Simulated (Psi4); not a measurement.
# CH3Cl2Si (SMILES [CH2][SiH](Cl)Cl): U-r2SCAN/6-31G(d) (spherical functions)

Aim: the vertical ionisation energy of CH3Cl2Si at U-r2SCAN/6-31G* (spherical functions), from 2 runs. The job is set up through a Python script.

The calculation is run with Psi4 1.11.

3 further runs of the same task are left out: 3 that didn't finish.

### Step 1. Starting point

CH3Cl2Si: 7 atoms, total charge 0, spin state doublet. As SMILES, `[CH2][SiH](Cl)Cl`. The coordinates come from a PBE0-D4/def2-TZVP relaxation. This is one conformer, not always the lowest.

Bond lengths: C1–Si2 1.823 Å, Si2–Cl3 2.049 Å, Si2–Cl4 2.049 Å, C1–H5 1.085 Å, C1–H6 1.085 Å, Si2–H7 1.475 Å. Angles: C1–Si2–Cl3 110.0°, C1–Si2–Cl4 110.0°, Cl3–Si2–Cl4 107.9°, C1–Si2–H7 112.5°, Cl3–Si2–H7 108.1°, Cl4–Si2–H7 108.2°, Si2–C1–H5 122.1°, Si2–C1–H6 122.1°, H5–C1–H6 115.8°.

### Step 2. Energy and gradient at U-r2SCAN/6-31G(d) (spherical functions)

Input file ch3cl2si.xyz:

```xyz
7
CH3Cl2Si
C     -0.692700     0.892600     0.197500
Si     0.466300    -0.499500    -0.003900
Cl     1.593800    -0.235400    -1.694300
Cl    -0.574000    -2.252500    -0.209200
H     -1.447700     1.127200    -0.545500
H     -0.668800     1.540600     1.067500
H      1.384500    -0.641000     1.142000
```

Input file job.py:

```python
import psi4

psi4.set_memory('2200 MB')
psi4.set_num_threads(1)
psi4.core.set_output_file('psi4.out', False)

with open('ch3cl2si.xyz') as f:
    atoms = ''.join(f.readlines()[2:])
mol = psi4.geometry('0 2\n' + atoms + 'symmetry c1')

options = {'basis': '6-31G*', 'reference': 'uks', 'puream': True, 'e_convergence': 1e-09, 'd_convergence': 1e-08, 'scf_type': 'pk', 'dft_radial_points': 99, 'dft_spherical_points': 590, 'maxiter': 100}
psi4.set_options(options)

energy_value, wavefunction = psi4.gradient("r2scan", molecule=mol, return_wfn=True)
psi4.oeprop(wavefunction, "QUADRUPOLE", "WIBERG_LOWDIN_INDICES", "MULLIKEN_CHARGES")
print('gradient / Eh bohr^-1')
print(energy_value.np.round(6))
print(f'energy = {wavefunction.energy():.10f} Eh')
for k, v in sorted(psi4.core.scalar_variables().items()):
    print(f'{k:45s} {v:18.10f}')
```

The run is started by

```bash
$ python job.py
```

psi4.out:

```text
[...]
  Running in c1 symmetry.
[...]
  Nuclear repulsion =  261.789143782980091
[...]
  Multiplicity = 2
[...]
  Nalpha       = 29
  Nbeta        = 28
[...]
    Number of basis functions: 74
[...]
   @UKS iter   1: -1249.49901881558094   -7.14508e-02   7.31605e-03 DIIS/ADIIS
[...]
   @UKS iter  14: -1249.68116331627243   -2.27374e-13   2.60445e-09 DIIS
[...]
   @S^2 Observed:                7.554140701E-01
[...]
  @UKS Final Energy: -1249.68116331627243
   => Energetics <=
    Nuclear Repulsion Energy =            261.7891437829800907
    One-Electron Energy =               -2246.4684100533995661
    Two-Electron Energy =                 818.9426037737414390
    DFT Exchange-Correlation Energy =     -83.9445008195944808
    Empirical Dispersion Energy =           0.0000000000000000
    VV10 Nonlocal Energy =                  0.0000000000000000
    Total Energy =                      -1249.6811633162724320
[...]
  -Total Gradient:
     Atom            X                  Y                   Z
    ------   -----------------  -----------------  -----------------
       1        0.000638313865    -0.000827545758    -0.000221130003
       2       -0.001509749143    -0.000940218979    -0.003494658298
       3       -0.003245921219    -0.001010017420     0.004285215393
       4        0.002846337240     0.004643686331     0.000102999321
       5        0.001904312775    -0.000819573784     0.001586970506
       6        0.000148288104    -0.001629797510    -0.001901499488
       7       -0.000734739509     0.000164999540    -0.000847921708
[...]
 Multipole Moments:
 ------------------------------------------------------------------------------------
     Multipole            Electronic (a.u.)      Nuclear  (a.u.)        Total (a.u.)
 ------------------------------------------------------------------------------------
 L = 1.  Multiply by 2.5417464519 to convert [e a0] to [Debye]
 Dipole X            :          1.6730463           -1.9619314           -0.2888851
 Dipole Y            :         -4.2351716            4.9504236            0.7152520
 Dipole Z            :         -3.3104537            3.8587550            0.5483013
 Magnitude           :                                                    0.9464007
 L = 2.  Multiply by 1.3450342976 to convert [e a0^2] to [Debye ang]
 Quadrupole XX       :       -222.7309758          188.7975590          -33.9334168
 Quadrupole XY       :        -70.0115530           67.7962480           -2.2153050
[...]
```

The script printed:

```text
gradient / Eh bohr^-1
[[ 0.000638 -0.000828 -0.000221]
 [-0.00151  -0.00094  -0.003495]
 [-0.003246 -0.00101   0.004285]
 [ 0.002846  0.004644  0.000103]
 [ 0.001904 -0.00082   0.001587]
 [ 0.000148 -0.00163  -0.001901]
 [-0.000735  0.000165 -0.000848]]
energy = -1249.6811633163 Eh
CURRENT ENERGY                                  -1249.6811633163
CURRENT REFERENCE ENERGY                        -1249.6811633163
DD SOLVATION ENERGY                                 0.0000000000
DFT FUNCTIONAL TOTAL ENERGY                     -1249.6811633163
DFT TOTAL ENERGY                                -1249.6811633163
DFT VV10 ENERGY                                     0.0000000000
DFT XC ENERGY                                     -83.9445008196
GRID ELECTRONS ALPHA                               29.0000002279
GRID ELECTRONS BETA                                27.9999998192
GRID ELECTRONS TOTAL                               57.0000000471
NUCLEAR REPULSION ENERGY                          261.7891437830
ONE-ELECTRON ENERGY                             -2246.4684100534
PCM POLARIZATION ENERGY                             0.0000000000
PE ENERGY                                           0.0000000000
SCF ITERATION ENERGY                            -1249.6811633163
SCF ITERATIONS                                     14.0000000000
SCF TOTAL ENERGY                                -1249.6811633163
TWO-ELECTRON ENERGY                               818.9426037737
XC GRID RADIAL POINTS                              99.0000000000
XC GRID SPHERICAL POINTS                          590.0000000000
XC GRID TOTAL POINTS                           385341.0000000000
```

It took 1.7 min on 1 thread of Intel Xeon Platinum 8259CL at 2.50GHz (Skylake/Cascade Lake), shared host; peak memory 1.1 GiB.

### Step 3. The singlet cation: a single-point energy at r2SCAN/6-31G(d) (spherical functions)

Input file ch3cl2si.py:

```python
import psi4

psi4.set_memory(2200000000)
psi4.set_num_threads(1)
psi4.core.set_output_file('run.log', False)

mol = psi4.geometry("""
1 1
C     -0.692700     0.892600     0.197500
Si     0.466300    -0.499500    -0.003900
Cl     1.593800    -0.235400    -1.694300
Cl    -0.574000    -2.252500    -0.209200
H     -1.447700     1.127200    -0.545500
H     -0.668800     1.540600     1.067500
H      1.384500    -0.641000     1.142000
units angstrom
symmetry c1
""")

psi4.set_options({
    'basis': '6-31G*',
    'puream': True,
    'e_convergence': 1e-09,
    'd_convergence': 1e-08,
    'scf_type': 'pk',
    'dft_radial_points': 99,
    'dft_spherical_points': 590,
})

result, w = psi4.energy("r2scan", molecule=mol, return_wfn=True)
psi4.oeprop(w, "MAYER_INDICES", "QUADRUPOLE", "DIPOLE")
print(f'total energy {result:.8f} hartree = {result * 27.211386:.5f} eV')
```

The run is started by

```bash
$ python ch3cl2si.py
```

run.log:

```text
[...]
  Running in c1 symmetry.
[...]
  Nuclear repulsion =  261.789143782980091
[...]
  Multiplicity = 1
[...]
  Nalpha       = 28
  Nbeta        = 28
[...]
    Number of basis functions: 74
[...]
   @RKS iter   1: -1249.27812912164018    1.49439e-01   3.48360e-03 DIIS/ADIIS
[...]
   @RKS iter  13: -1249.31570272023782   -3.86535e-12   9.86792e-10 DIIS
[...]
    Orbital Energies [Eh]
    ---------------------
    Doubly Occupied:
       1A   -101.407277     2A   -101.406719     3A    -66.114480
       4A    -10.403355     5A     -9.584591     6A     -9.584057
       7A     -7.327971     8A     -7.327391     9A     -7.322657
      10A     -7.322149    11A     -7.319803    12A     -7.319285
      13A     -5.490601    14A     -3.833952    15A     -3.832760
      16A     -3.829474    17A     -1.024902    18A     -0.995682
      19A     -0.944418    20A     -0.727561    21A     -0.693824
      22A     -0.618631    23A     -0.598974    24A     -0.578000
      25A     -0.526273    26A     -0.516950    27A     -0.501253
      28A     -0.498512
[...]
  @RKS Final Energy: -1249.31570272023782
   => Energetics <=
    Nuclear Repulsion Energy =            261.7891437829800907
    One-Electron Energy =               -2233.7973557920181520
    Two-Electron Energy =                 806.2671033929797204
    DFT Exchange-Correlation Energy =     -83.5745941041796954
    Empirical Dispersion Energy =           0.0000000000000000
    VV10 Nonlocal Energy =                  0.0000000000000000
    Total Energy =                      -1249.3157027202378231
[...]
 Multipole Moments:
 ------------------------------------------------------------------------------------
     Multipole            Electronic (a.u.)      Nuclear  (a.u.)        Total (a.u.)
 ------------------------------------------------------------------------------------
 L = 1.  Multiply by 2.5417464519 to convert [e a0] to [Debye]
 Dipole X            :          0.8398814           -1.9619314           -1.1220501
 Dipole Y            :         -2.8969043            4.9504236            2.0535193
 Dipole Z            :         -2.7167397            3.8587550            1.1420153
 Magnitude           :                                                    2.6038696
 L = 2.  Multiply by 1.3450342976 to convert [e a0^2] to [Debye ang]
 Quadrupole XX       :       -215.2242069          188.7975590          -26.4266479
 Quadrupole XY       :        -72.2479708           67.7962480           -4.4517228
[...]
```

Standard output:

```text
total energy -1249.31570272 hartree = -33995.61182 eV
```

It took 63 s on 1 thread of Intel Xeon Platinum 8259CL at 2.50GHz (Skylake/Cascade Lake), shared host; peak memory 1.1 GiB.

### Step 4. Summary of results

Level: U-r2SCAN/6-31G* (spherical functions).

```
                                            quantity           value
                      doublet CH3Cl2Si: total energy  -1249.68116 Eh
                     doublet CH3Cl2Si: dipole moment          2.41 D
doublet CH3Cl2Si: HOMO energy (highest over α and β)        -6.74 eV
 doublet CH3Cl2Si: LUMO energy (lowest over α and β)        -3.51 eV
                              doublet CH3Cl2Si: ⟨S²⟩           0.755
          doublet CH3Cl2Si: largest force on an atom      0.281 eV/Å
                        singlet cation: total energy  -1249.31570 Eh
                         singlet cation: HOMO energy       -13.57 eV
                         singlet cation: LUMO energy       -12.56 eV
                       singlet cation: HOMO–LUMO gap         1.00 eV
  vertical ionisation energy (to the singlet cation)        9.945 eV
```

What this shows: The vertical ionisation energy comes to 9.94 eV (229 kcal/mol). The largest force (doublet CH3Cl2Si) is 0.28 eV/Å: the shape isn't a stationary point for this species at this level. Only the singlet of the ionised species was computed; a triplet could lie lower. Mulliken charges (doublet CH3Cl2Si) run from -0.54 on C1 to +0.63 on Si2.
